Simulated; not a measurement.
# Ca3MgF8: the cell at several levels of theory, part 2 of 3

The system is Ca3MgF8 (fluorite host), a generated structure that needn't be the ground state.

Plane waves.

## (3) r2SCAN: cell and atoms

The cell of step 2 is the starting point.

Contents of input.yaml:

```yaml
crystal:
  lattice:
    - [3.7805469146, -5.3961201037, 0.0]
    - [3.7805469146, 5.3961201037, 0.0]
    - [0.0, 0.0, 3.8402552024]
  atoms:
    - { symbol: Ca, position: [0.0, 0.0, 0.0] }
    - { symbol: F, position: [0.3831964713, 0.6168035287, 0.5] }
    - { symbol: F, position: [0.1253600175, 0.8746399825, 0.5] }
    - { symbol: Ca, position: [0.5, 0.0, 0.5] }
    - { symbol: F, position: [0.8563074045, 0.6148093667, 0.0] }
    - { symbol: F, position: [0.6148093667, 0.8563074045, 0.0] }
    - { symbol: Ca, position: [0.0, 0.5, 0.5] }
    - { symbol: F, position: [0.3851906333, 0.1436925955, 0.0] }
    - { symbol: F, position: [0.1436925955, 0.3851906333, 0.0] }
    - { symbol: Mg, position: [0.5, 0.5, 0.0] }
    - { symbol: F, position: [0.8746399825, 0.1253600175, 0.5] }
    - { symbol: F, position: [0.6168035287, 0.3831964713, 0.5] }
kpoints:
  mp_grid: { grid: [4, 4, 6] }
hamiltonian:
  xc: r2scan
scf:
  occupations: { method: fermi_dirac, width: 0.02 }
relax:
  f_tol: 0.005
  cell: {}
```

Log:

```text
Engine: dft, x86_64-unknown-linux-gnu
Pseudopotentials: kind: paw
Pseudopotential: Ca, paw, valence charge 10, recommended cutoff 500 eV (meta_gga), Ca.paw
Pseudopotential: F, paw, valence charge 7, recommended cutoff 500 eV (meta_gga), F.paw
Pseudopotential: Mg, paw, valence charge 10, recommended cutoff 500 eV (meta_gga), Mg.paw
Functional definition: r2SCAN
  parameter k0 = 0.174
  parameter k1 = 0.065
  parameter a1 = 4.9479
  exchange = r2scan_x(k0 = k0, k1 = k1, a1 = a1)
  correlation = r2scan_c
Crystal: 12 atoms, lattice volume = 156.685 Å³
Basis set: ecut = 500 eV, 3933 PW (Γ), exchange–correlation on 200×200×120 points (64 copies of the dense FFT grid, shifted against one another)
Bands: 60, of which v1, the nominal top of the filled ones, is band 48 counted from 1 (47 counted from 0)
Symmetry: 8 space group operations
Space group: Cmmm (ITA 65), of the structure as read, at distance tolerance 5.4e-5 Å
k-points: 28 of 96
Non-local potential: Ca, projectors of the file, l = 0: 3, l = 1: 2, l = 2: 2
Non-local potential: F, projectors of the file, l = 0: 2, l = 1: 2, l = 2: 1
Non-local potential: Mg, projectors of the file, l = 0: 3, l = 1: 2, l = 2: 1
PAW form: soft (Blöchl's): semilocal exchange-correlation on the pseudo side does not see the compensation charge
PAW frozen core: Ca, regenerated for the run's functional (the file was generated under x = pbe(κ = 0.804, μ = 0.2195149727645171), c = pbe(β = 0.06672455060314922))
PAW frozen core: F, regenerated for the run's functional (the file was generated under x = pbe(κ = 0.804, μ = 0.2195149727645171), c = pbe(β = 0.06672455060314922))
PAW frozen core: Mg, regenerated for the run's functional (the file was generated under x = pbe(κ = 0.804, μ = 0.2195149727645171), c = pbe(β = 0.06672455060314922))
PAW one-centre angular grid: Ca, 302 points (default); XC on 160 Gauss nodes
PAW one-centre angular grid: F, 302 points (default); XC on 160 Gauss nodes
PAW one-centre angular grid: Mg, 302 points (default); XC on 224 Gauss nodes
Initial density: superposition of atomic densities (neutral atoms: chi_scale 0, normalization atom), corrected by the library's trained network
Initial wavefunctions: pseudopotential atomic-orbital guess
Functional: x = r2scan, c = r2scan; τ floored in thin density (d = 2e-4 eV/Å³)
SCF iter   1: F=—  HF=-13894.829877 eV  |F-HF|=—  |Δ(HF+E_count)|=         —  Δρ=9.89e-3  dr2=1.41e-1  dr2_τ=2.66e-1  ethr=1.77e-3  ⟨swp⟩=9.5  Hψ=8169  notcnv=0  defer=3
preconditioner: auto → Resta (q_TF=auto, 2.514 Å⁻¹)  ε∞=3.0  [insulator: Δε(μ)=7.502 eV  Ē_g=19.071 eV  σ=0.020 eV  W_gap=1.00  n_scr=36 (ndim 8)  ℏωp=26.9 eV  f_vac=0.111  D(μ)=0.00/eV (n_scr^D=0)  ε∞_Penn≈3.0]
SCF iter   2: F=—  HF=-13895.089718 eV  |F-HF|=—  |Δ(HF+E_count)|=   2.60e-1  Δρ=4.22e-3  dr2=1.52e-2  dr2_τ=2.73e-3  ethr=1.47e-4  ⟨swp⟩=2.8  Hψ=3249  notcnv=0  defer=224
SCF iter   3: F=—  HF=-13895.086931 eV  |F-HF|=—  |Δ(HF+E_count)|=   2.79e-3  Δρ=1.51e-3  dr2=2.54e-3  dr2_τ=2.73e-4  ethr=1.58e-5  ⟨swp⟩=3.1  Hψ=2565  notcnv=0  defer=84
automatic band count: iteration 3 solves 55 bands in place of 60: the levels show a gap, and the empty bands left out lie too high to hold charge; the band table lists the bands solved (type scf.n_extra_bands for more)
SCF iter   4: F=—  HF=-13895.086029 eV  |F-HF|=—  |Δ(HF+E_count)|=   9.02e-4  Δρ=3.60e-4  dr2=1.05e-4  dr2_τ=2.10e-5  ethr=2.64e-6  ⟨swp⟩=2.0  Hψ=2512  notcnv=0  defer=84
SCF iter   5: F=—  HF=-13895.086043 eV  |F-HF|=—  |Δ(HF+E_count)|=   1.37e-5  Δρ=1.40e-4  dr2=1.71e-5  dr2_τ=2.43e-6  ethr=1.09e-7  ⟨swp⟩=2.0  Hψ=2604  notcnv=0  defer=84
SCF iter   6: F=—  HF=-13895.086156 eV  |F-HF|=—  |Δ(HF+E_count)|=   1.14e-4  Δρ=3.16e-5  dr2=9.31e-7  dr2_τ=1.71e-7  ethr=1.78e-8  ⟨swp⟩=2.0  Hψ=2688  notcnv=0  defer=84
SCF iter   7: F=-13895.086157 eV  HF=-13895.086157 eV  |F-HF|=1.46e-9  |Δ(HF+E_count)|=   3.84e-7  Δρ=8.03e-6  dr2=7.97e-8  dr2_τ=6.95e-9  ethr=1.04e-10  ⟨swp⟩=4.9  Hψ=5592  notcnv=0
SCF 1 converged in 7 iterations: F = -13895.086157 eV  dr2 = 7.97e-8
relax step   1: F+E_penalty+E_count = -13895.08615668 eV  Δ(F+E_penalty+E_count) = +0.000e0 eV  max|allowed force component| = 1.230e-2 eV/Å  Δτ_max = 0.0000 Å  P = -3.506 GPa  Ω = 156.685 Å³  (7 SCF iters, dr2 threshold 1.00e-7 eV, accepted)
Crystal: 12 atoms, lattice volume = 151.698 Å³
Basis set: ecut = 500 eV, 3843 PW (Γ), exchange–correlation on 200×200×120 points (64 copies of the dense FFT grid, shifted against one another)
Initial density: handed on by an earlier stage of this run
Initial wavefunctions: those handed on with the density
iter 1 solved again at ethr=1.45e-5 eV; its pass at ethr=3.10e-3 eV (dr2=1.39e-2 eV) is discarded
SCF iter   1: F=—  HF=-13895.101876 eV  |F-HF|=—  |Δ(HF+E_count)|=         —  Δρ=2.27e-3  dr2=1.42e-2  dr2_τ=9.43e-2  ethr=1.45e-5  ⟨swp⟩=2.4  Hψ=8594  notcnv=0
automatic band count: iteration 1 solves 55 bands in place of 60: the levels show a gap, and the empty bands left out lie too high to hold charge; the band table lists the bands solved (type scf.n_extra_bands for more)
preconditioner: auto → Resta (q_TF=auto, 2.528 Å⁻¹)  ε∞=3.2  [insulator: Δε(μ)=7.439 eV  Ē_g=18.447 eV  σ=0.020 eV  W_gap=1.00  n_scr=36 (ndim 8)  ℏωp=27.3 eV  f_vac=0.105  D(μ)=0.00/eV (n_scr^D=0)  ε∞_Penn≈3.2]
SCF iter   2: F=—  HF=-13895.156502 eV  |F-HF|=—  |Δ(HF+E_count)|=   5.46e-2  Δρ=1.34e-3  dr2=4.94e-3  dr2_τ=1.80e-4  ethr=1.45e-5  ⟨swp⟩=3.7  Hψ=3211  notcnv=0
SCF iter   3: F=—  HF=-13895.154869 eV  |F-HF|=—  |Δ(HF+E_count)|=   1.63e-3  Δρ=6.53e-4  dr2=5.08e-4  dr2_τ=5.54e-5  ethr=5.14e-6  ⟨swp⟩=2.8  Hψ=3035  notcnv=0
SCF iter   4: F=—  HF=-13895.154994 eV  |F-HF|=—  |Δ(HF+E_count)|=   1.25e-4  Δρ=2.29e-4  dr2=6.01e-5  dr2_τ=8.16e-6  ethr=5.29e-7  ⟨swp⟩=2.1  Hψ=2542  notcnv=0
SCF iter   5: F=—  HF=-13895.155017 eV  |F-HF|=—  |Δ(HF+E_count)|=   2.30e-5  Δρ=6.26e-5  dr2=5.61e-6  dr2_τ=7.11e-7  ethr=6.26e-8  ⟨swp⟩=2.0  Hψ=2537  notcnv=0
SCF iter   6: F=-13895.155020 eV  HF=-13895.155020 eV  |F-HF|=1.32e-7  |Δ(HF+E_count)|=   2.77e-6  Δρ=3.17e-5  dr2=8.82e-7  dr2_τ=1.02e-7  ethr=1.25e-9  ⟨swp⟩=4.0  Hψ=5488  notcnv=0
SCF 2 converged in 6 iterations: F = -13895.155020 eV  dr2 = 8.82e-7
relax step   2: F+E_penalty+E_count = -13895.15501977 eV  Δ(F+E_penalty+E_count) = -6.886e-2 eV  max|allowed force component| = 9.166e-2 eV/Å  Δτ_max = 0.0072 Å  P = -0.728 GPa  Ω = 151.698 Å³  energy of the carried Pulay correction = +3.495e-3 eV  (6 SCF iters, dr2 threshold 1.20e-6 eV, accepted)
Crystal: 12 atoms, lattice volume = 150.303 Å³
Basis set: ecut = 500 eV, 3819 PW (Γ), exchange–correlation on 200×200×120 points (64 copies of the dense FFT grid, shifted against one another)
iter 1 solved again at ethr=1.83e-6 eV; its pass at ethr=3.10e-3 eV (dr2=1.75e-3 eV) is discarded
SCF iter   1: F=—  HF=-13895.153831 eV  |F-HF|=—  |Δ(HF+E_count)|=         —  Δρ=1.48e-3  dr2=1.69e-3  dr2_τ=6.32e-2  ethr=1.83e-6  ⟨swp⟩=2.1  Hψ=7508  notcnv=0
automatic band count: iteration 1 solves 55 bands in place of 60: the levels show a gap, and the empty bands left out lie too high to hold charge; the band table lists the bands solved (type scf.n_extra_bands for more)
preconditioner: auto → Resta (q_TF=auto, 2.532 Å⁻¹)  ε∞=3.2  [insulator: Δε(μ)=7.467 eV  Ē_g=18.489 eV  σ=0.020 eV  W_gap=1.00  n_scr=36 (ndim 8)  ℏωp=27.4 eV  f_vac=0.108  D(μ)=0.00/eV (n_scr^D=0)  ε∞_Penn≈3.2]
SCF iter   2: F=—  HF=-13895.161571 eV  |F-HF|=—  |Δ(HF+E_count)|=   7.74e-3  Δρ=6.78e-4  dr2=4.13e-4  dr2_τ=6.65e-5  ethr=1.76e-6  ⟨swp⟩=2.4  Hψ=3062  notcnv=0
SCF iter   3: F=—  HF=-13895.161510 eV  |F-HF|=—  |Δ(HF+E_count)|=   6.08e-5  Δρ=2.92e-4  dr2=8.72e-5  dr2_τ=1.07e-5  ethr=4.30e-7  ⟨swp⟩=2.0  Hψ=2614  notcnv=0
SCF iter   4: F=—  HF=-13895.161510 eV  |F-HF|=—  |Δ(HF+E_count)|=   3.33e-7  Δρ=7.58e-5  dr2=9.95e-6  dr2_τ=9.52e-7  ethr=9.08e-8  ⟨swp⟩=2.0  Hψ=2574  notcnv=0
SCF iter   5: F=-13895.161514 eV  HF=-13895.161513 eV  |F-HF|=3.84e-7  |Δ(HF+E_count)|=   3.83e-6  Δρ=2.54e-5  dr2=8.88e-7  dr2_τ=1.18e-7  ethr=1.25e-9  ⟨swp⟩=3.0  Hψ=6264  notcnv=0
SCF 3 converged in 5 iterations: F = -13895.161514 eV  dr2 = 8.88e-7
relax step   3: F+E_penalty+E_count = -13895.16151373 eV  Δ(F+E_penalty+E_count) = -6.494e-3 eV  max|allowed force component| = 3.347e-2 eV/Å  Δτ_max = 0.0125 Å  P = +0.075 GPa  Ω = 150.303 Å³  energy of the carried Pulay correction = +4.508e-3 eV  (5 SCF iters, dr2 threshold 1.20e-6 eV, accepted)
[... 9 lines left out ...]
relax step   4: F+E_penalty+E_count = -13895.16169862 eV  Δ(F+E_penalty+E_count) = -1.849e-4 eV  max|allowed force component| = 7.246e-3 eV/Å  Δτ_max = 0.0032 Å  P = +0.011 GPa  Ω = 150.418 Å³  energy of the carried Pulay correction = +4.423e-3 eV  (4 SCF iters, dr2 threshold 7.00e-8 eV, accepted)
[... 10 lines left out ...]
relax step   5: F+E_penalty+E_count = -13895.16170551 eV  Δ(F+E_penalty+E_count) = -6.887e-6 eV  max|allowed force component| = 9.639e-4 eV/Å  Δτ_max = 0.0010 Å  P = +0.001 GPa  Ω = 150.434 Å³  energy of the carried Pulay correction = +4.412e-3 eV  (5 SCF iters, dr2 threshold 3.28e-9 eV, accepted)
Basis set: ecut = 500 eV, 3819 PW (Γ), exchange–correlation on 192×192×120 points (64 copies of the dense FFT grid, shifted against one another)
Initial wavefunctions: pseudopotential atomic-orbital guess (no wavefunctions were taken with the density)
iter 1 solved again at ethr=1.99e-8 eV; its pass at ethr=3.10e-3 eV (dr2=1.91e-5 eV) is discarded
SCF iter   1: F=—  HF=-13895.156282 eV  |F-HF|=—  |Δ(HF+E_count)|=         —  Δρ=1.82e-4  dr2=4.85e-6  dr2_τ=1.74e-5  ethr=1.99e-8  ⟨swp⟩=4.0  Hψ=13801  notcnv=0
preconditioner: auto → Resta (q_TF=auto, 2.532 Å⁻¹)  ε∞=3.1  [insulator: Δε(μ)=7.466 eV  Ē_g=19.032 eV  σ=0.020 eV  W_gap=1.00  n_scr=36 (ndim 8)  ℏωp=27.4 eV  f_vac=0.110  D(μ)=0.00/eV (n_scr^D=0)  ε∞_Penn≈3.1]
SCF iter   2: F=—  HF=-13895.156710 eV  |F-HF|=—  |Δ(HF+E_count)|=   4.28e-4  Δρ=9.19e-5  dr2=1.40e-6  dr2_τ=2.33e-6  ethr=5.05e-9  ⟨swp⟩=2.4  Hψ=2571  notcnv=0
SCF iter   3: F=—  HF=-13895.156713 eV  |F-HF|=—  |Δ(HF+E_count)|=   2.60e-6  Δρ=2.12e-5  dr2=1.94e-7  dr2_τ=8.79e-8  ethr=1.46e-9  ⟨swp⟩=2.0  Hψ=2828  notcnv=0
SCF iter   4: F=—  HF=-13895.156713 eV  |F-HF|=—  |Δ(HF+E_count)|=   1.05e-8  Δρ=1.73e-6  dr2=2.33e-9  dr2_τ=5.00e-10  ethr=2.02e-10  ⟨swp⟩=2.0  Hψ=2828  notcnv=0
SCF iter   5: F=—  HF=-13895.156713 eV  |F-HF|=—  |Δ(HF+E_count)|=   1.63e-9  Δρ=4.31e-7  dr2=1.32e-10  dr2_τ=4.05e-11  ethr=2.42e-12  ⟨swp⟩=2.0  Hψ=2807  notcnv=0
SCF iter   6: F=-13895.156713 eV  HF=-13895.156713 eV  |F-HF|=9.09e-12  |Δ(HF+E_count)|=  4.18e-11  Δρ=1.51e-7  dr2=2.06e-11  dr2_τ=2.88e-12  ethr=1.00e-12  ⟨swp⟩=5.4  Hψ=6271  notcnv=0
SCF 6 converged in 6 iterations: F = -13895.156713 eV  dr2 = 2.06e-11
relax step   6: F+E_penalty+E_count = -13895.15671263 eV  Δ(F+E_penalty+E_count) = +4.993e-3 eV  max|allowed force component| = 7.449e-4 eV/Å  Δτ_max = 0.0000 Å  P = +0.036 GPa  Ω = 150.434 Å³  stress off target by 4.12e-2 GPa  SCF on the basis re-selected at this cell (its energy is not comparable with the rows above)  (6 SCF iters)
basis re-selected at this cell: Δ(F+E_penalty+E_count) = +4.993e-3 eV, ΔP = +0.034 GPa vs the last step (what re-selecting the basis moved, of the pressure what is left beyond the Pulay correction that the steps carried, after the strain that the cell walked since its last selection, with what the two solves' SCF thresholds leave and, on support functions, any second-order correction that the steps lacked; it is no measure of the basis error at this ecutwfc). The dense FFT grid was sized anew with the basis: this SCF ran on 48×48×30 points, the steps before it on 50×50×30, so part of this shift can come from that change (see relax.cell in the input reference). This SCF's stress stands 4.12e-2 GPa from its target on what of the cell is left free (relax.cell.stress_tol is 5.00e-2 GPa) and its largest allowed force component is 7.45e-4 eV/Å (relax.f_tol is 5.00e-3 eV/Å): within both
SCF converged after 6 iterations
Free energy (F): -13895.156713 eV
Harris-Foulkes:  -13895.156713 eV  (|F-HF|=9.09e-12)
Internal energy: -13895.156713 eV  (E = F + TS)
E sigma→0 (E₀):  -13895.156713 eV
Fermi energy:    6.981668 eV
--- Per-component energies (eV) ---
  E_band       = -1028.454937
  E_kinetic    = 2588.726579
  E_local      = -7885.547797  (includes V_loc(G=0)·N_el)
  E_nonlocal   = 866.385229
  E_hartree    = 2822.179908
  E_xc         = -1080.303415
  E_vxc        = -1563.316858  (∫ρ·V_xc dr)
  E_paw        = -4513.796636  (= ΣΔE_a)
  E_vpaw       = -785.465225  (= ΣTr[D̂ρ^β])
  E_aug_tail   = 0.008374  (compensation charges beyond the density's cutoff)
  E_vtau       = 106.394714  (kinetic-family band-sum trace: ∫τ·v_τ [+ j·A + Jᵃ·Aᵃ] dr)
  E_ewald      = -6691.869618
  E_core_change = -0.939336  (= ΣΔE_core)
  E_smearing   = -0.000000  (= −TS)
  E_closure    = -0.000000  (closes the sum)
  Σ components = -13895.156713   (vs F -13895.156713, Δ=0.00e0)
--- Forces (eV/Å), atoms counted from 1 ---
  atom   1  Ca    -0.00000000    -0.00000000     0.00000000
  atom   2  F      0.00000000     0.00069353    -0.00000000
  atom   3  F     -0.00000000    -0.00042278     0.00000000
  atom   4  Ca    -0.00000000    -0.00000000     0.00000000
  atom   5  F     -0.00046615     0.00074494     0.00000000
  atom   6  F     -0.00046615    -0.00074494     0.00000000
  atom   7  Ca     0.00000000     0.00000000     0.00000000
  atom   8  F      0.00046615     0.00074494    -0.00000000
  atom   9  F      0.00046615    -0.00074494    -0.00000000
  atom  10  Mg     0.00000000     0.00000000     0.00000000
  atom  11  F      0.00000000     0.00042278    -0.00000000
  atom  12  F     -0.00000000    -0.00069353     0.00000000
  max |Σ_I F_I| component: 4.34e-19 eV/Å
--- Stress (GPa, compression-positive) ---
        0.030341       0.000000      -0.000000
        0.000000       0.035178      -0.000000
       -0.000000      -0.000000       0.041248
  P = ⅓ Tr σ = 0.0356 GPa (0.356 kbar)
--- Band table (eV; the first three rows and the last of 28) ---
  k-point 0: bands = ["-71.2128", "-36.3190", "-36.3106", "-36.3097", "-34.3390", "-34.0795", "-34.0639", "-18.7460", "-18.4607", "-18.2146", "-18.1246", "-18.0704", "-17.8356", "-17.4502", "-17.1927", "-14.5018", "-14.3898", "-14.3694", "-14.2449", "-14.2294", "-14.2230", "-13.9510", "-13.8274", "-13.7091", "-0.1373", "0.5696", "0.6260", "0.6462", "0.9292", "0.9478", "1.2679", "1.3127", "1.3786", "1.3854", "1.4605", "1.4822", "1.5071", "1.7040", "1.7536", "1.9045", "1.9424", "2.1241", "2.7353", "2.7399", "2.7897", "2.8164", "2.9234", "3.2280", "10.7072", "11.9764", "12.9785", "12.9880", "13.2671", "13.3992", "13.6886", "13.8627", "14.0462", "14.2240", "14.2501", "14.7479"]
  k-point 1: bands = ["-71.2127", "-36.3188", "-36.3107", "-36.3106", "-34.3346", "-34.0764", "-34.0604", "-18.6918", "-18.5119", "-18.1834", "-18.1758", "-18.0289", "-17.9080", "-17.4915", "-17.2464", "-14.4119", "-14.4067", "-14.3587", "-14.2476", "-14.1590", "-14.1423", "-14.0099", "-13.8391", "-13.7723", "-0.0148", "0.5283", "0.7033", "0.7161", "0.8424", "0.9245", "0.9806", "0.9827", "1.0205", "1.3278", "1.4854", "1.6541", "1.6849", "1.8564", "1.9858", "1.9899", "2.0663", "2.2711", "2.6553", "2.7320", "2.7367", "2.7725", "2.9323", "3.2001", "11.1842", "12.1453", "12.6750", "12.7992", "13.0669", "13.5027", "13.6062", "13.7926", "14.0909", "14.1964", "14.4762", "14.4799"]
  k-point 2: bands = ["-71.2127", "-36.3184", "-36.3125", "-36.3105", "-34.3259", "-34.0702", "-34.0533", "-18.6205", "-18.5749", "-18.2743", "-18.1186", "-18.0446", "-17.9144", "-17.5529", "-17.3943", "-14.4514", "-14.3305", "-14.2572", "-14.2283", "-14.1320", "-14.0251", "-13.9889", "-13.9102", "-13.8538", "0.1366", "0.3780", "0.4388", "0.6770", "0.7034", "0.7973", "0.9137", "1.1903", "1.2250", "1.2727", "1.5217", "1.6306", "1.7330", "1.8312", "1.8740", "2.0413", "2.0766", "2.1916", "2.7290", "2.7510", "2.9027", "2.9246", "2.9875", "3.1553", "12.1254", "12.1477", "12.5439", "12.5691", "13.2544", "13.3494", "13.7263", "14.0118", "14.1393", "14.1449", "14.1455", "14.1941"]
  k-point 27: bands = ["-71.2127", "-36.3182", "-36.3135", "-36.3105", "-34.3215", "-34.0671", "-34.0499", "-18.8861", "-18.4060", "-18.2514", "-18.1797", "-17.9732", "-17.7818", "-17.7338", "-17.2932", "-14.5022", "-14.4228", "-14.4198", "-14.2961", "-14.1951", "-13.9632", "-13.8998", "-13.8284", "-13.6882", "-0.3139", "0.0389", "0.7428", "0.8878", "1.0012", "1.1593", "1.1842", "1.2435", "1.2468", "1.3172", "1.4070", "1.4718", "1.4720", "1.6666", "1.8724", "1.9961", "2.0186", "2.0903", "2.6514", "2.8058", "2.8307", "2.9139", "3.1569", "3.2413", "11.5416", "12.1953", "13.2782", "13.3220", "13.6002", "13.6241", "13.8286", "13.9349", "13.9779", "14.1885", "14.4710", "14.6944"]
--- Relaxed structure (5 steps of the walk, 5 accepted, 1 SCFs on fresh bases) ---
  F+E_penalty+E_count = -13895.15671263 eV   max|allowed force component| = 7.449e-4 eV/Å   (the final SCF, on the basis selected at the relaxed cell)
  cell:  # Å, volume = 150.4342 Å³
    - [3.7306512254255497, -5.324845385669329, 1.4350652705579261e-33]
    - [3.7306512254255497, 5.324845385669329, 2.3085688250988568e-33]
    - [1.901379953866576e-33, 3.1082300849276966e-34, 3.7863861340938274]
  atoms:
    - { symbol: Ca, position: [-5.512271399667983e-20, -4.047211191756856e-20, 3.922297856248535e-34] }
    - { symbol: F, position: [0.3836716633910918, 0.6163283366089084, 0.49999999999999994] }
    - { symbol: F, position: [0.12528911454278208, 0.8747108854572179, 0.49999999999999994] }
    - { symbol: Ca, position: [0.5, -1.4200914219726145e-34, 0.49999999999999994] }
    - { symbol: F, position: [0.8556517214931891, 0.61446538988095, 1.438272958043706e-35] }
    - { symbol: F, position: [0.61446538988095, 0.8556517214931891, 5.356336636551427e-35] }
    - { symbol: Ca, position: [-1.128230357490552e-34, 0.5, 0.49999999999999994] }
    - { symbol: F, position: [0.38553461011904994, 0.14434827850681103, -5.770952821787115e-35] }
    - { symbol: F, position: [0.14434827850681103, 0.38553461011904994, -3.302593022925673e-35] }
    - { symbol: Mg, position: [0.5, 0.5, -4.688605570478356e-34] }
    - { symbol: F, position: [0.8747108854572179, 0.12528911454278208, 0.49999999999999994] }
    - { symbol: F, position: [0.6163283366089084, 0.3836716633910918, 0.49999999999999994] }
```

Run time: 9.3 s. Hardware: 1 × NVIDIA H100 80GB HBM3 with 2 threads of AMD EPYC 7R13 (Zen 3), shared host; peak host memory 1.3 GiB.

The steps:

| step | energy change (meV/atom) | largest force (eV/Å) | pressure (GPa) | volume (Å³/atom) |
| --- | --- | --- | --- | --- |
| 1 | 0.0 | 0.0123 | -3.51 | 13.057 |
| 2 | -5.7 | 0.0917 | -0.73 | 12.642 |
| 3 | -6.3 | 0.0335 | 0.07 | 12.525 |
| 4 | -6.3 | 0.0072 | 0.01 | 12.535 |
| 5 | -6.3 | 0.0010 | 0.00 | 12.536 |
| 6 | -5.9 | 0.0007 | 0.04 | 12.536 |

Step 6 solves the same cell on a plane-wave basis chosen anew, so the energy can jump there without a move.

The table lists every geometry solved, with passes on a fresh basis, whose energies don't compare exactly with the rows above.

|  | before | after | change |
| --- | --- | --- | --- |
| a (Å) | 7.561 | 7.461 | -1.32 % |
| b (Å) | 10.792 | 10.650 | -1.32 % |
| c (Å) | 3.840 | 3.786 | -1.40 % |
| volume (Å³/atom) | 13.057 | 12.536 | -3.99 % |
| shortest distance (Å) | 2.207 | 2.174 | -1.50 % |
| space group | Cmmm | Cmmm | same |

(Continued in part 3 of 3.)
